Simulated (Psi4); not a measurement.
**UBP86/def2-TZVP (density fitting, core potential, sweep point 4) run of SnH2ClO2 (SMILES [OH][Sn]([OH])[Cl])**

Aim: the vertical ionisation energy of SnH2ClO2 at UBP86/def2-TZVP (density fitting, core potential, sweep point 4), from 2 runs. 

The calculation is run with Psi4 1.11.

4 further runs of the same task are left out: 4 set aside as unsound or not needed. Runs told in other sessions of the task aren't counted.

## Step 1: Starting point

SnH2ClO2 has 6 atoms, charge 0, and is taken as a doublet. SMILES: `[OH][Sn]([OH])[Cl]`. The shape is that of a PBE0-D4/def2-TZVP optimisation. This is one conformer, not always the lowest.

Bond lengths: O1–Sn2 1.969 Å, Sn2–O3 1.960 Å, Sn2–Cl4 2.349 Å, O1–H5 0.962 Å, O3–H6 0.964 Å. Angles: O1–Sn2–O3 101.9°, O1–Sn2–Cl4 109.1°, O3–Sn2–Cl4 108.0°, Sn2–O1–H5 114.3°, Sn2–O3–H6 110.7°.

## Step 2: A single-point energy at UBP86/def2-TZVP (density fitting, core potential, sweep point 4)

File input.dat:

```
memory 1.6 GB

molecule system {
  0 2
  O     -0.447400     1.400500    -0.158300
  Sn     0.371800    -0.318200    -0.659700
  O      1.256500    -0.847900     1.007700
  Cl    -1.328200    -1.877100    -1.106600
  H     -1.182700     1.666400    -0.718500
  H      1.372100    -0.087800     1.589200
  units angstrom
  symmetry c1
}

set basis def2-TZVP
set reference uks
set puream true
set scf_type df
set dft_radial_points 50
set dft_spherical_points 194
set maxiter 100

energy('bp86')
print_variables()
```

Started as:

```bash
$ psi4 -i input.dat -o output.dat -n 1
```

output.dat, cut to the lines that bear on the results:

```text
[...]
    !!!  WARNING: ECP capability is in beta. Please check occupations closely.  !!!
[...]
  Running in c1 symmetry.
[...]
  Nuclear repulsion =  256.603148415413614
[...]
  Multiplicity = 2
[...]
  Nalpha       = 29
  Nbeta        = 28
[...]
    Number of basis functions: 161
[...]
 WARNING: Atomic UHF is not converging! Try casting from a smaller basis or call Rob at CCMST.
   -------------------------
[...]
   @DF-UKS iter   1:  -825.63107732949345   -7.12615e-01   8.92531e-03 ADIIS/DIIS
[...]
   @DF-UKS iter  12:  -826.46871923315166   -1.53550e-08   2.81020e-07 DIIS
[...]
   @S^2 Observed:                7.518586057E-01
[...]
    Orbital Energies [Eh]
    ---------------------
    Alpha Occupied:
       1A   -100.710265     2A    -18.787701     3A    -18.785952
       4A     -9.175505     5A     -6.996624     6A     -6.989515
       7A     -6.989206     8A     -4.931798     9A     -3.313823
      10A     -3.311161    11A     -3.309910    12A     -0.997941
      13A     -0.989250    14A     -0.977552    15A     -0.974464
      16A     -0.973740    17A     -0.908299    18A     -0.885771
      19A     -0.739337    20A     -0.499543    21A     -0.446144
      22A     -0.392932    23A     -0.333922    24A     -0.324192
      25A     -0.313269    26A     -0.292238    27A     -0.286202
      28A     -0.281197    29A     -0.223955
    Alpha Virtual:
[...]
  @DF-UKS Final Energy:  -826.46871923315166
   => Energetics <=
    Nuclear Repulsion Energy =            256.6031484154136137
    One-Electron Energy =               -1732.5587934727507218
    Two-Electron Energy =                 713.9594733557514701
    DFT Exchange-Correlation Energy =     -64.4725475315660219
    Empirical Dispersion Energy =           0.0000000000000000
    VV10 Nonlocal Energy =                  0.0000000000000000
    Total Energy =                       -826.4687192331516599
  UHF NO Occupations:
  HONO-2 :   27  A 1.9998692
  HONO-1 :   28  A 1.9994498
[...]
 Multipole Moments:
 ------------------------------------------------------------------------------------
     Multipole            Electronic (a.u.)      Nuclear  (a.u.)        Total (a.u.)
 ------------------------------------------------------------------------------------
 L = 1.  Multiply by 2.5417464519 to convert [e a0] to [Debye]
 Dipole X            :         21.2865006          -21.0470458            0.2394548
 Dipole Y            :          9.7408900           -8.9500208            0.7908692
 Dipole Z            :        -10.8463873           10.4396359           -0.4067514
 Magnitude           :                                                    0.9210100
[...]
```

Wall time 9.9 s (1 thread of Intel Xeon Platinum 8259CL at 2.50GHz (Skylake/Cascade Lake), shared host); peak memory 0.51 GiB.

## Step 3: The singlet cation

File clh2o2sn.dat:

```
memory 1.6 GB

molecule {
  1 1
  O     -0.447400     1.400500    -0.158300
  Sn     0.371800    -0.318200    -0.659700
  O      1.256500    -0.847900     1.007700
  Cl    -1.328200    -1.877100    -1.106600
  H     -1.182700     1.666400    -0.718500
  H      1.372100    -0.087800     1.589200
  symmetry c1
}

set {
  puream true
  scf_type df
  dft_radial_points 50
  dft_spherical_points 194
}

e, wfn = energy('bp86/def2-TZVP', return_wfn=True)
```

Started as:

```bash
$ psi4 -i clh2o2sn.dat -o clh2o2sn.out -n 1
```

clh2o2sn.out, cut to the lines that bear on the results:

```text
[...]
    !!!  WARNING: ECP capability is in beta. Please check occupations closely.  !!!
[...]
  Running in c1 symmetry.
[...]
  Nuclear repulsion =  256.603148415413614
[...]
  Multiplicity = 1
[...]
  Nalpha       = 28
  Nbeta        = 28
[...]
    Number of basis functions: 161
[...]
   @DF-RKS iter   1:  -825.27808652394106   -3.59624e-01   8.70593e-03 ADIIS/DIIS
[...]
   @DF-RKS iter  12:  -826.13483468261848   -6.78984e-08   2.80980e-07 DIIS
[...]
    Orbital Energies [Eh]
    ---------------------
    Doubly Occupied:
       1A   -100.947538     2A    -19.024299     3A    -19.023703
       4A     -9.409969     5A     -7.233578     6A     -7.223057
       7A     -7.222320     8A     -5.192100     9A     -3.576040
      10A     -3.570104    11A     -3.568798    12A     -1.250234
      13A     -1.243794    14A     -1.236451    15A     -1.231826
      16A     -1.231042    17A     -1.134426    18A     -1.113141
      19A     -0.959802    20A     -0.725291    21A     -0.666158
      22A     -0.613772    23A     -0.553092    24A     -0.542788
      25A     -0.530382    26A     -0.506545    27A     -0.500594
      28A     -0.498356
[...]
  @DF-RKS Final Energy:  -826.13483468261848
   => Energetics <=
    Nuclear Repulsion Energy =            256.6031484154136137
    One-Electron Energy =               -1719.0098660586413644
    Two-Electron Energy =                 700.3996843850939058
    DFT Exchange-Correlation Energy =     -64.1278014244846588
    Empirical Dispersion Energy =           0.0000000000000000
    VV10 Nonlocal Energy =                  0.0000000000000000
    Total Energy =                       -826.1348346826184752
[...]
 Multipole Moments:
 ------------------------------------------------------------------------------------
     Multipole            Electronic (a.u.)      Nuclear  (a.u.)        Total (a.u.)
 ------------------------------------------------------------------------------------
 L = 1.  Multiply by 2.5417464519 to convert [e a0] to [Debye]
 Dipole X            :         21.2810812          -21.0470458            0.2340354
 Dipole Y            :          9.7475843           -8.9500208            0.7975635
 Dipole Z            :        -10.9246994           10.4396359           -0.4850635
 Magnitude           :                                                    0.9623755
[...]
```

Run time: 7.8 s. Hardware: 1 thread of Intel Xeon Platinum 8259CL at 2.50GHz (Skylake/Cascade Lake), shared host; peak memory 0.51 GiB.

## Step 4: Summary of results

At UBP86/def2-TZVP (density fitting, core potential, sweep point 4):

| quantity | value |
| --- | --- |
| doublet SnH2ClO2: total energy | -826.46872 Eh |
| doublet SnH2ClO2: dipole moment | 2.34 D |
| doublet SnH2ClO2: HOMO energy (highest over α and β) | -6.09 eV |
| doublet SnH2ClO2: LUMO energy (lowest over α and β) | -5.28 eV |
| doublet SnH2ClO2: ⟨S²⟩ | 0.752 |
| singlet cation: total energy | -826.13483 Eh |
| singlet cation: HOMO energy | -13.56 eV |
| singlet cation: LUMO energy | -12.07 eV |
| singlet cation: HOMO–LUMO gap | 1.50 eV |
| vertical ionisation energy (to the singlet cation) | 9.085 eV |

Removing an electron at fixed nuclei costs 9.09 eV (877 kJ/mol). Only the singlet of the ionised species was computed; a triplet could lie lower.
